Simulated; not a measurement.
# Exchange and kinetic functionals tested on atomic densities: Tl³⁺, Cn, U³⁹⁺, Be, Cu, K

Aim: take each self-consistent density and evaluate many functionals on it, against the exact exchange and kinetic energies of the same orbitals. Every spin shell is full or empty, so the densities are truly spherical.

Method: non-relativistic Kohn-Sham, exchange-only LDA, spin-polarised, spherical densities, point nucleus; open shells are filled with parallel spins first. Code: a radial shooting solver on a logarithmic mesh, Libxc functionals.

### Step 1. What is computed

- species: Tl³⁺ ([Xe] 4f14 5d10), Cn ([Rn] 5f14 6d10 7s2), U³⁹⁺ ([Kr] 4d10 4f7), Be ([He] 2s2), Cu ([Ar] 3d10 4s1), K ([Ar] 4s1)

In the logs a row gives level, spin channel, occupation and eigenvalue; Etot, Ekin, Encl (electron-nucleus), Eh (Hartree) and Exc are energies, all in hartree; err is the last residual, it the number of iterations.

### Step 2. Tl³⁺, [Xe] 4f14 5d10

Input:

```text
Z 81
configuration [Xe] 4f14 5d10
relativity non-relativistic
functional lda,
spin polarised
nucleus point
```

The log of the run:

```text
1s      1   1.0000       -2828.47895473
2s      1   1.0000        -475.87973927
2p      1   3.0000        -458.18056835
3s      1   1.0000        -113.46108711
3p      1   3.0000        -105.03751833
3d      1   5.0000         -89.26494306
4s      1   1.0000         -25.41672146
4p      1   3.0000         -21.74234214
4d      1   5.0000         -14.95429601
4f      1   7.0000          -5.78201388
5s      1   1.0000          -4.76321927
5p      1   3.0000          -3.55026176
5d      1   5.0000          -1.61613335
1s      2   1.0000       -2828.47895473
2s      2   1.0000        -475.87973927
2p      2   3.0000        -458.18056835
3s      2   1.0000        -113.46108711
3p      2   3.0000        -105.03751833
3d      2   5.0000         -89.26494306
4s      2   1.0000         -25.41672146
4p      2   3.0000         -21.74234214
4d      2   5.0000         -14.95429601
4f      2   7.0000          -5.78201388
5s      2   1.0000          -4.76321927
5p      2   3.0000          -3.55026176
5d      2   5.0000          -1.61613335
Etot -18946.764168653463
Ekin 18946.764166749548
Encl -45048.59388209603
Eh 7493.06522091475
Exc -337.99967422173347
err 3.2798007958947275e-09
it 14
```

The top filled level is 5d, -43.977 eV. Exact exchange of these orbitals: -351.314 hartree.

Radial moments (bohr):

```
level  occupation  energy (eV)     <r>  outermost maximum (interpolated)  90 % within  nodes
   3d          10      -2429.0  0.1644                             0.135        0.254      0
   4s           2      -691.62  0.4343                             0.409        0.621      3
   4p           6      -591.64  0.4374                             0.407        0.632      2
   4d          10      -406.93  0.4427                             0.399        0.658      1
   4f          14      -157.34  0.4575                             0.352        0.726      0
   5s           2      -129.61  0.9734                             0.893         1.39      4
   5p           6      -96.608   1.049                             0.942         1.52      3
   5d          10      -43.977   1.330                              1.10         2.01      2
```

Radial density 4πr²ρ:

```
r (bohr)  4πr²ρ (e/bohr)
0.000818           2.810
 0.00125           6.117
 0.00191           12.84
 0.00292           25.46
 0.00446           46.36
 0.00682           74.23
  0.0103           98.26
  0.0158           103.5
  0.0241           95.84
  0.0369           116.3
  0.0564           146.6
  0.0861           125.1
   0.132           134.6
   0.199           108.9
   0.305           85.68
   0.466           76.53
   0.712           27.40
    1.09           20.01
    1.66           6.581
    2.54          0.7278
    3.85         0.01943
```

### Step 3. Cn, [Rn] 5f14 6d10 7s2

Input:

```text
Z 112
configuration [Rn] 5f14 6d10 7s2
relativity non-relativistic
functional lda,
spin polarised
nucleus point
```

The log of the run:

```text
1s      1   1.0000       -5551.38080982
2s      1   1.0000       -1002.27644451
2p      1   3.0000        -976.13997232
3s      1   1.0000        -269.90667154
3p      1   3.0000        -256.50928563
3d      1   5.0000        -231.37737197
4s      1   1.0000         -75.96515311
4p      1   3.0000         -69.35106426
4d      1   5.0000         -56.88577416
4f      1   7.0000         -39.29929880
5s      1   1.0000         -18.40758108
5p      1   3.0000         -15.51000688
5d      1   5.0000         -10.23292447
5f      1   7.0000          -3.47239183
6s      1   1.0000          -2.84750750
6p      1   3.0000          -1.88898500
6d      1   5.0000          -0.41122826
7s      1   1.0000          -0.15326608
1s      2   1.0000       -5551.38080982
2s      2   1.0000       -1002.27644451
2p      2   3.0000        -976.13997232
3s      2   1.0000        -269.90667154
3p      2   3.0000        -256.50928563
3d      2   5.0000        -231.37737197
4s      2   1.0000         -75.96515311
4p      2   3.0000         -69.35106426
4d      2   5.0000         -56.88577416
4f      2   7.0000         -39.29929880
5s      2   1.0000         -18.40758108
5p      2   3.0000         -15.51000688
5d      2   5.0000         -10.23292447
5f      2   7.0000          -3.47239183
6s      2   1.0000          -2.84750750
6p      2   3.0000          -1.88898500
6d      2   5.0000          -0.41122826
7s      2   1.0000          -0.15326608
Etot -40918.195129876534
Ekin 40918.19512259072
Encl -97024.74342716439
Eh 15763.894993246275
Exc -575.5418185491467
err 3.4910061943711538e-09
it 14
```

7s is the highest filled level (-4.171 eV). Exact exchange of these orbitals: -595.045 hartree.

### Step 4. U³⁹⁺, [Kr] 4d10 4f7

Input:

```text
Z 92
configuration [Kr] 4d10 4f7
relativity non-relativistic
functional lda,
spin polarised
nucleus point
```

The log of the run:

```text
1s      1   1.0000       -3743.75242018
2s      1   1.0000        -693.98173654
2p      1   3.0000        -673.34676447
3s      1   1.0000        -214.44595005
3p      1   3.0000        -204.41916936
3d      1   5.0000        -185.67590236
4s      1   1.0000         -89.10050460
4p      1   3.0000         -84.46707657
4d      1   5.0000         -75.93396541
4f      1   7.0000         -64.57640042
1s      2   1.0000       -3743.75322099
2s      2   1.0000        -693.93363116
2p      2   3.0000        -673.31748219
3s      2   1.0000        -213.91963370
3p      2   3.0000        -203.93913269
3d      2   5.0000        -185.32385662
4s      2   1.0000         -88.60728998
4p      2   3.0000         -83.97006538
4d      2   5.0000         -75.41591292
4f      2   0.0000         -63.96645077
Etot -24800.402488989952
Ekin 24800.40248573348
Encl -55846.56479201316
Eh 6604.2391518240165
Exc -358.47933453429323
err 1.701742408513191e-09
it 14
```

The top filled level is 4f up, -1757.2 eV. Exact exchange of these orbitals: -374.089 hartree.

### Step 5. Be, [He] 2s2

Input:

```text
Z 4
configuration [He] 2s2
relativity non-relativistic
functional lda,
spin polarised
nucleus point
```

The log of the run:

```text
1s      1   1.0000          -3.79318208
2s      1   1.0000          -0.17002882
1s      2   1.0000          -3.79318208
2s      2   1.0000          -0.17002882
Etot -14.223290826709949
Ekin 14.22329082638026
Encl -33.22488886975974
Eh 7.056149914458851
Exc -2.277842697789322
err 2.0787716625610912e-10
it 13
```

2s is the highest filled level (-4.627 eV). Exact exchange of these orbitals: -2.62267 hartree.

### Step 6. Cu, [Ar] 3d10 4s1

Input:

```text
Z 29
configuration [Ar] 3d10 4s1
relativity non-relativistic
functional lda,
spin polarised
nucleus point
```

The log of the run:

```text
1s      1   1.0000        -320.70801422
2s      1   1.0000         -38.08302052
2p      1   3.0000         -33.42142945
3s      1   1.0000          -4.00535408
3p      1   3.0000          -2.55774583
3d      1   5.0000          -0.15745697
4s      1   1.0000          -0.15881967
1s      2   1.0000        -320.70691317
2s      2   1.0000         -38.08601119
2p      2   3.0000         -33.42349529
3s      2   1.0000          -4.00931986
3p      2   3.0000          -2.56087981
3d      2   5.0000          -0.15118385
4s      2   0.0000          -0.10525618
Etot -1635.2392023249568
Ekin 1635.2392022887157
Encl -3921.3544543895805
Eh 712.6338166065123
Exc -61.75776683060421
err 1.3369128678402778e-09
it 18
```

The top filled level is 3d down, -4.114 eV. Exact exchange of these orbitals: -65.4144 hartree.

### Step 7. K, [Ar] 4s1

Input:

```text
Z 19
configuration [Ar] 4s1
relativity non-relativistic
functional lda,
spin polarised
nucleus point
```

The log of the run:

```text
1s      1   1.0000        -128.32617668
2s      1   1.0000         -12.77086003
2p      1   3.0000         -10.21448381
3s      1   1.0000          -1.22950750
3p      1   3.0000          -0.64392002
4s      1   1.0000          -0.08046385
1s      2   1.0000        -128.32582070
2s      2   1.0000         -12.77046345
2p      2   3.0000         -10.21417533
3s      2   1.0000          -1.22802352
3p      2   3.0000          -0.64053786
4s      2   0.0000          -0.01810319
Etot -596.7114662577659
Ekin 596.7114662560143
Encl -1420.1791057503237
Eh 256.8831125676279
Exc -30.126939331084394
err 7.352119444846524e-10
it 13
```

4s up is the highest filled level (-2.190 eV). Exact exchange of these orbitals: -32.5582 hartree.

### Step 8. All runs together

```
 error in magnitude (%)    Tl³⁺      Cn    U³⁹⁺      Be      Cu       K
          exchange, LDA   -3.79   -3.28   -4.17  -13.15   -5.59   -7.47
          exchange, B88   +0.06   +0.03   -0.07   -0.15   +0.58   +0.01
          exchange, PBE   -0.35   -0.35   -0.50   -0.95   +0.09   -0.51
         exchange, RPBE   -0.23   -0.26   -0.33   +0.70   +0.40   -0.03
           exchange, WC   -0.63   -0.56   -0.83   -3.07   -0.57   -1.45
        exchange, SOGGA   -1.80   -1.59   -2.03   -5.51   -2.26   -3.34
          exchange, G96   +0.46   +0.46   +0.34   -0.18   +0.80   +0.12
      exchange, revTPSS   -0.90   -0.89   -1.02   +0.31   -0.26   -0.53
         exchange, TASK   -1.80   -1.61   -1.79   -2.07   -2.38   -2.98
  kinetic, Thomas-Fermi   -4.60   -4.13   -4.58  -10.24   -6.47   -7.00
kinetic, von Weizsacker  -64.76  -68.42  -64.81   -6.44  -50.13  -42.58
     kinetic, TF + vW/9   -0.68   -0.62   -0.68   +0.15   -0.93   -0.62
         kinetic, APBEK   +0.04   +0.05   +0.03   +0.12   -0.07   +0.23
       kinetic, Pearson   -0.84   -0.74   -0.86   -4.17   -1.36   -1.42
           kinetic, LKT  +15.82  +14.02  +15.88  +54.31  +23.58  +28.41
           kinetic, PG1  +12.33  +10.89  +12.42  +46.88  +18.67  +22.84
kinetic, DePristo-Kress   -0.20   -0.20   -0.20   -1.36   -0.24   +0.04
     kinetic, Ernzerhof   -0.48   -0.45   -0.44   +2.25   -0.53   -0.08
```

Negative means that the magnitude is too small. For exchange the mean absolute error is least for B88 (0.15 %) and largest for LDA (6.24 %). Among the orbital-free kinetic functionals APBEK (0.09 %) does best and von Weizsacker (49.52 %) worst. The functionals are evaluated on one density each, not self-consistently.

Time and hardware: 6 timed runs behind this took 0.05 to 0.24 s of wall time each (median 0.13 s), on one thread (processor not recorded).
